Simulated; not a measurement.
**C₃H₆ClNO₃Zr: one species, many methods**

The task here is to estimate one member of a computed series from the others.

The runs use an electronic-structure code, Gaussian basis; functionals in def2-TZVPP, the program's frozen cores in correlated methods.

Plan: LDA (SPW92), PBE-D4, revPBE-D4, BLYP-D4, r2SCAN-D4, B97M-V, PBE0-D4, B3LYP-D4, r2SCANh-D4, r2SCAN0-D4, HSE06-D4, BHLYP-D4, CAM-B3LYP-D4, LC-ωPBE, ωB97X-V, ωB97M-V, B2PLYP, PBE-QIDH; CCSD(T)/def2-SVP; CCSD(T)/def2-TZVPP; MP2/def2-QZVPP; extrapolation to the limit.

1 further run of the same task is left out (for a known fault of the program).

### The relaxed structure

The geometry comes from an earlier relaxation with PBE0-D4 in a triple-zeta def2 set; it is a stationary point, not always the lowest conformer. Zr takes the def2 core potential; no spin-orbit term is included.

SMILES `C[O][Zr]([Cl])([N]=C=O)[O]C`, 15 atoms, charge 0, spin multiplicity 1.

Atoms are counted from 1 here; the program's logs count them from 0.

Bond lengths: C1–O2 1.393 Å, C1–H10 1.094 Å, C1–H11 1.094 Å, C1–H12 1.094 Å, O2–Zr3 1.893 Å, Zr3–Cl4 2.372 Å, Zr3–N5 2.054 Å, Zr3–O8 1.893 Å, N5–C6 1.200 Å, C6–O7 1.167 Å, O8–C9 1.393 Å, C9–H13 1.094 Å, C9–H14 1.094 Å, C9–H15 1.094 Å. Angles: O2–C1–H10 110.1°, O2–C1–H11 110.1°, O2–C1–H12 110.5°, H10–C1–H11 108.7°, H10–C1–H12 108.7°, H11–C1–H12 108.7°, C1–O2–Zr3 174.4°, O2–Zr3–Cl4 109.1°, O2–Zr3–N5 108.8°, O2–Zr3–O8 109.9°, Cl4–Zr3–N5 111.1°, Cl4–Zr3–O8 109.1°, N5–Zr3–O8 108.8°, Zr3–N5–C6 177.6°, N5–C6–O7 179.9°, Zr3–O8–C9 174.5°, O8–C9–H13 110.5°, O8–C9–H14 110.1° and more.

As a file:

```
atom    x (Å)    y (Å)    z (Å)
  C1   2.1642  -1.1737  -1.4832
  O2   0.9424  -0.5784  -1.1783
 Zr3  -0.7148   0.1363  -0.6061
 Cl4  -2.4512  -0.7527  -1.9551
  N5  -0.6401   2.1837  -0.7536
  C6  -0.5563   3.3797  -0.8097
  O7  -0.4768   4.5422  -0.8656
  O8  -1.0296  -0.3351   1.2004
  C9  -1.1545  -0.7631   2.5200
 H10   2.8795  -0.4149  -1.8139
 H11   2.0350  -1.9064  -2.2851
 H12   2.5730  -1.6825  -0.6048
 H13  -0.2850  -1.3587   2.8141
 H14  -2.0539  -1.3753   2.6323
 H15  -1.2319   0.0991   3.1886
```

Set-up of the first run:

The input, in.yaml:

```yaml
crystal:
  periodic: [false, false, false]
  atoms:
    - {symbol: C, position_ang: [2.164204, -1.173714, -1.483169]}
    - {symbol: O, position_ang: [0.942397, -0.578445, -1.178299]}
    - {symbol: Zr, position_ang: [-0.714846, 0.136330, -0.606115]}
    - {symbol: Cl, position_ang: [-2.451221, -0.752699, -1.955117]}
    - {symbol: N, position_ang: [-0.640073, 2.183705, -0.753557]}
    - {symbol: C, position_ang: [-0.556277, 3.379666, -0.809717]}
    - {symbol: O, position_ang: [-0.476766, 4.542160, -0.865561]}
    - {symbol: O, position_ang: [-1.029589, -0.335148, 1.200369]}
    - {symbol: C, position_ang: [-1.154510, -0.763120, 2.519975]}
    - {symbol: H, position_ang: [2.879464, -0.414930, -1.813909]}
    - {symbol: H, position_ang: [2.035040, -1.906444, -2.285111]}
    - {symbol: H, position_ang: [2.573047, -1.682476, -0.604801]}
    - {symbol: H, position_ang: [-0.285044, -1.358677, 2.814144]}
    - {symbol: H, position_ang: [-2.053927, -1.375312, 2.632275]}
    - {symbol: H, position_ang: [-1.231898, 0.099105, 3.188582]}
basis:
  gaussian: {orbitals: def2-TZVPP}
hamiltonian: {xc: lda}
output: {orbitals: {seedname: orbitals}}
```

Launch:

```sh
$ dft run in.yaml --threads 2 --pin off --events-out ev --progress --plain --max-ram 20480MiB --backend cuda --devices 0, --max-vram 18GiB
```

Among the steps run: LDA; PBE-D4 (GGA); revPBE-D4 (GGA); BLYP-D4 (GGA); r2SCAN-D4 (meta-GGA); B97M-V (meta-GGA); PBE0-D4 (hybrid); B3LYP-D4 (hybrid); r2SCANh-D4 (hybrid); r2SCAN0-D4 (hybrid); HSE06-D4 (hybrid); BHLYP-D4 (hybrid); CAM-B3LYP-D4 (range-separated); LC-ωPBE (range-separated); ωB97X-V (range-separated); ωB97M-V (range-separated); B2PLYP (double hybrid); PBE-QIDH (double hybrid).

One of the session's tables, all rows but one given; the rest of the session is left out.

| functional | HOMO (eV) | gap (eV) |
| --- | --- | --- |
| LDA (SPW92) | -7.13 | 4.93 |
| PBE-D4 | -6.93 | 4.98 |
| revPBE-D4 | -6.86 | 5.00 |
| BLYP-D4 | -6.80 | 4.97 |
| r2SCAN-D4 | -7.26 | 5.46 |
| B97M-V | -7.30 | 5.54 |
| PBE0-D4 | -8.36 | 7.19 |
| B3LYP-D4 | -8.11 | 6.73 |
| r2SCANh-D4 | -7.79 | 6.28 |
| r2SCAN0-D4 | -8.60 | 7.53 |
| HSE06-D4 | -7.96 | 6.42 |
| BHLYP-D4 | -9.70 | 9.48 |
| CAM-B3LYP-D4 | -9.72 | 9.62 |
| LC-ωPBE | -11.05 | 12.09 |
| ωB97X-V | -10.70 | 11.64 |
| ωB97M-V | ? | ? |

Q: Estimate the row for ωB97M-V from the others.

**Answer.** HOMO (eV): -10.61; gap (eV): 11.22. In the column «HOMO (eV)» it lies between ωB97X-V (-10.70) and CAM-B3LYP-D4 (-9.72).

Run times: 21 of the runs behind this (inputs of 15 atoms) needed 2.6 to 22 s of wall time each (median 3.8 s), on one NVIDIA H100 GPU, with 2 threads (processor not recorded). Among them: CCSD(T)/def2-SVP single point, 2.7 s; revPBE-D4/def2-TZVPP single point, 3 s; r2SCAN0-D4/def2-TZVPP single point, 3.3 s; r2SCANh-D4/def2-TZVPP single point, 3.8 s; wB97X-V/def2-TZVPP single point, 4.5 s; CCSD(T)/def2-TZVPP single point, 22 s. Each time covers all that its run computed. Some GPUs were shared, and the program was a development build.
